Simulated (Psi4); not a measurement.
# HF/3-21G run of AlCl2F (SMILES [F][Al]([Cl])[Cl])

Aim: the energy change on altering one bond length of AlCl2F at HF/3-21G, from 2 runs. 

The results are computed with Psi4 1.11.

1 further run of the same task is left out (set aside as unsound or not needed).

## Step 1: The molecule

AlCl2F: 4 atoms, total charge 0, spin state singlet. As SMILES, `[F][Al]([Cl])[Cl]`. Geometry: a GFN2-xTB relaxation, a rough one for these elements and not checked as a minimum.

Bond lengths: Al1–Cl2 2.019 Å, Al1–Cl3 2.019 Å, Al1–F4 1.655 Å. Angles: Cl2–Al1–Cl3 127.3°, Cl2–Al1–F4 116.4°, Cl3–Al1–F4 116.4°.

## Step 2: Energy and gradient at HF/3-21G

Input file calc.py:

```python
import psi4

psi4.set_memory(1600000000)
psi4.set_num_threads(1)
psi4.set_output_file('alcl2f.out', False)

molecule = psi4.geometry("""
0 1
Al    -0.017680    -0.029510    -0.000030
Cl     1.994930    -0.186520     0.014240
Cl    -1.111650     1.666840    -0.016240
F     -0.865600    -1.450810     0.002030
units angstrom
symmetry c1
no_reorient
no_com
""")

psi4.set_options(dict(basis='3-21G', reference='rhf', puream=True, e_convergence=1e-09, d_convergence=1e-08, scf_type='pk'))

E, wfn = psi4.gradient("scf", molecule=molecule, return_wfn=True)
psi4.oeprop(wfn, "QUADRUPOLE", "WIBERG_LOWDIN_INDICES", "LOWDIN_CHARGES")
print('gradient / Eh bohr^-1')
print(E.np.round(6))
print(f'energy = {wfn.energy():.10f} Eh')
```

Started as:

```
$ python calc.py
```

alcl2f.out, shortened:

```text
[...]
  Running in c1 symmetry.
[...]
  Nuclear repulsion =  247.327666045466202
[...]
  Multiplicity = 1
[...]
  Nalpha       = 28
  Nbeta        = 28
[...]
    Number of basis functions: 48
[...]
   @RHF iter   1: -1254.22506034766411   -5.63820e-01   8.09277e-03 ADIIS/DIIS
[...]
   @RHF iter  10: -1254.29387632579460   -3.18323e-12   3.94499e-09 DIIS
[...]
    Orbital Energies [Eh]
    ---------------------
    Doubly Occupied:
       1A   -104.130482     2A   -104.130463     3A    -58.205586
       4A    -26.141524     5A    -10.527427     6A    -10.527394
       7A     -7.990564     8A     -7.990471     9A     -7.986732
      10A     -7.986552    11A     -7.986416    12A     -7.986391
      13A     -5.013133    14A     -3.319984    15A     -3.316421
      16A     -3.316381    17A     -1.549515    18A     -1.146023
      19A     -1.129741    20A     -0.682900    21A     -0.636324
      22A     -0.629130    23A     -0.595777    24A     -0.540607
      25A     -0.521353    26A     -0.514838    27A     -0.502202
      28A     -0.494424
[...]
  @RHF Final Energy: -1254.29387632579460
   => Energetics <=
    Nuclear Repulsion Energy =            247.3276660454662021
    One-Electron Energy =               -2232.2455756830067912
    Two-Electron Energy =                 730.6240333117458476
    Total Energy =                      -1254.2938763257948267
[...]
  -Total Gradient:
     Atom            X                  Y                   Z
    ------   -----------------  -----------------  -----------------
       1        0.033919773219     0.057043807210    -0.000083152257
       2       -0.059767171816     0.001933360849    -0.000406498033
       3        0.030147489305    -0.051767665960     0.000476001813
       4       -0.004300090738    -0.007209502113     0.000013648477
[...]
 Multipole Moments:
 ------------------------------------------------------------------------------------
     Multipole            Electronic (a.u.)      Nuclear  (a.u.)        Total (a.u.)
 ------------------------------------------------------------------------------------
 L = 1.  Multiply by 2.5417464519 to convert [e a0] to [Debye]
 Dipole X            :        -13.1598413           13.2196169            0.0597757
 Dipole Y            :        -22.0552265           22.1561318            0.1009052
 Dipole Z            :          0.0300414           -0.0304624           -0.0004210
 Magnitude           :                                                    0.1172824
 L = 2.  Multiply by 1.3450342976 to convert [e a0^2] to [Debye ang]
 Quadrupole XX       :       -379.2863606          340.7193238          -38.5670368
 Quadrupole XY       :         95.4970470          -94.6919859            0.8050611
[...]
```

Standard output:

```text
gradient / Eh bohr^-1
[[ 3.3920e-02  5.7044e-02 -8.3000e-05]
 [-5.9767e-02  1.9330e-03 -4.0600e-04]
 [ 3.0147e-02 -5.1768e-02  4.7600e-04]
 [-4.3000e-03 -7.2100e-03  1.4000e-05]]
energy = -1254.2938763258 Eh
```

It took 1.6 s on 1 thread of Intel Xeon 6975P-C (Granite Rapids), shared host; peak memory 0.18 GiB.

## Step 3: The distorted shape: a single-point energy at HF/3-21G

Input file job.dat:

```
memory 1.6 GB

molecule molecule1 {
  0 1
  Al     0.146438    -0.283997     0.002402
  Cl     2.159048    -0.441007     0.016672
  Cl    -1.111650     1.666840    -0.016240
  F     -0.701482    -1.705297     0.004462
  units angstrom
  symmetry c1
}

set basis 3-21G
set reference rhf
set puream true
set e_convergence 1e-09
set d_convergence 1e-08
set scf_type pk

result, w = energy("hf", return_wfn=True)
oeprop(w, "MULLIKEN_CHARGES", "LOWDIN_CHARGES", "QUADRUPOLE")
print_variables()
```

Started as:

```
$ psi4 -i job.dat -o job.out -n 1
```

job.out, shortened:

```text
[...]
  Running in c1 symmetry.
[...]
  Nuclear repulsion =  234.741760077012486
[...]
  Multiplicity = 1
[...]
  Nalpha       = 28
  Nbeta        = 28
[...]
    Number of basis functions: 48
[...]
   @RHF iter   1: -1254.21519408968629   -7.69072e-01   8.28762e-03 ADIIS/DIIS
[...]
   @RHF iter  11: -1254.29418051767152   -6.82121e-13   3.69729e-09 DIIS
[...]
  @RHF Final Energy: -1254.29418051767152
   => Energetics <=
    Nuclear Repulsion Energy =            234.7417600770124864
    One-Electron Energy =               -2207.1199965663158764
    Two-Electron Energy =                 718.0840559716319831
    Total Energy =                      -1254.2941805176715206
[...]
 Multipole Moments:
 ------------------------------------------------------------------------------------
     Multipole            Electronic (a.u.)      Nuclear  (a.u.)        Total (a.u.)
 ------------------------------------------------------------------------------------
 L = 1.  Multiply by 2.5417464519 to convert [e a0] to [Debye]
 Dipole X            :         -0.1155105            0.4373103            0.3217998
 Dipole Y            :         -1.1040277            0.8395006           -0.2645272
 Dipole Z            :          0.0048236           -0.0015734            0.0032502
 Magnitude           :                                                    0.4165817
 L = 2.  Multiply by 1.3450342976 to convert [e a0^2] to [Debye ang]
 Quadrupole XX       :       -402.5951251          363.3814412          -39.2136839
 Quadrupole XY       :        137.0088707         -135.3070506            1.7018201
[...]
  Mulliken Charges: (a.u.)
   Center  Symbol    Alpha    Beta     Spin     Total
       1    AL     5.76363  5.76363  0.00000  1.47274
       2    CL     8.72125  8.72125  0.00000 -0.44251
       3    CL     8.76076  8.76076  0.00000 -0.52151
       4     F     4.75436  4.75436  0.00000 -0.50872
   Total alpha = 28.00000, Total beta = 28.00000, Total charge = -0.00000
  Lowdin Charges: (a.u.)
   Center  Symbol    Alpha    Beta     Spin     Total
       1    AL     6.03289  6.03289  0.00000  0.93423
       2    CL     8.60751  8.60751  0.00000 -0.21501
[...]
```

It took 1.9 s on 1 thread of Intel Xeon 6975P-C (Granite Rapids), shared host; peak memory 0.18 GiB.

## Step 4: Results

Level: HF/3-21G.

```
                                                           quantity           value
                                          first shape: total energy  -1254.29388 Eh
                                         first shape: dipole moment          0.30 D
                                           first shape: HOMO energy       -13.45 eV
                                           first shape: LUMO energy         1.49 eV
                                         first shape: HOMO–LUMO gap        14.94 eV
                              first shape: largest force on an atom      3.413 eV/Å
                                      distorted shape: total energy  -1254.29418 Eh
                                     distorted shape: dipole moment          1.06 D
                                       distorted shape: HOMO energy       -12.90 eV
                                       distorted shape: LUMO energy         0.64 eV
                                     distorted shape: HOMO–LUMO gap        13.55 eV
energy change with the Al1–Cl3 bond stretched from 2.019 to 2.321 Å       -0.008 eV
```

What this shows: With the Al1–Cl3 bond stretched from 2.019 to 2.321 Å the energy falls by 0.01 eV (0.2 kcal/mol). The first shape isn't relaxed at this level, so the change isn't measured from a minimum. The largest force (first shape) is 3.41 eV/Å: the shape isn't a stationary point for this species at this level.
